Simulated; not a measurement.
# MnPd: the cost of one run

Computed with an electronic-structure code (DFT r2SCAN, scalar-relativistic, plane waves, PAW, unless a step's input says otherwise).

## Step 1: The system as given

Symmetry: Pm-3m, No. 221, cubic system. Conventional cell: a = 3.504 Å, b = 3.504 Å, c = 3.504 Å, α = 90.00°, β = 90.00°, γ = 90.00°. Ca (site symmetry m-3m) is surrounded by 8 Pd at 3.03 Å. Around Pd (site symmetry m-3m) lie 8 Ca at 3.03 Å.

Coordinates:

```
CELL_PARAMETERS angstrom
3.50362 0.00000 0.00000
0.00000 3.50362 0.00000
0.00000 0.00000 3.50362
ATOMIC_POSITIONS crystal
Ca 0.00000 0.00000 0.00000
Pd 0.50000 0.50000 0.50000
```

It goes back to an entry of the Materials Project, which need not be the stable form.

It is the result of an earlier relaxation at this level (volume 21.50 Å³/atom; gap on the mesh: none (metal)).

## Step 2: Ca → Mn: the starting cell

MnPd starts from the relaxed positions of CaPd, with all lengths scaled by 0.918, a guess from tabulated radii. Atoms that may carry a moment start with parallel spins.

## Step 3: Probe: one point at the start (MnPd)

Contents of input.yaml:

```yaml
crystal:
  lattice:
    - [3.2164911236, 0.0, 0.0]
    - [0.0, 3.2164911236, 0.0]
    - [0.0, 0.0, 3.2164911236]
  atoms:
    - { symbol: Mn, position: [0.0, 0.0, 0.0], spin: 4.0 }
    - { symbol: Pd, position: [0.5, 0.5, 0.5] }
basis:
  ecutwfc: 500
kpoints:
  mp_grid: { grid: [6, 6, 6] }
hamiltonian:
  xc: r2scan
scf:
  occupations: { method: gaussian, width: 0.1 }
  lower_state_search: "off"
output:
  forces: true
  stress: true
  eigenvalues: true
  populations: true
magnetization:
  spin_polarized: true
```

What time and memory should one allow on 1 thread of an x86-64 CPU, shared host?

About 7.5 s, with a peak of 0.4 GiB.
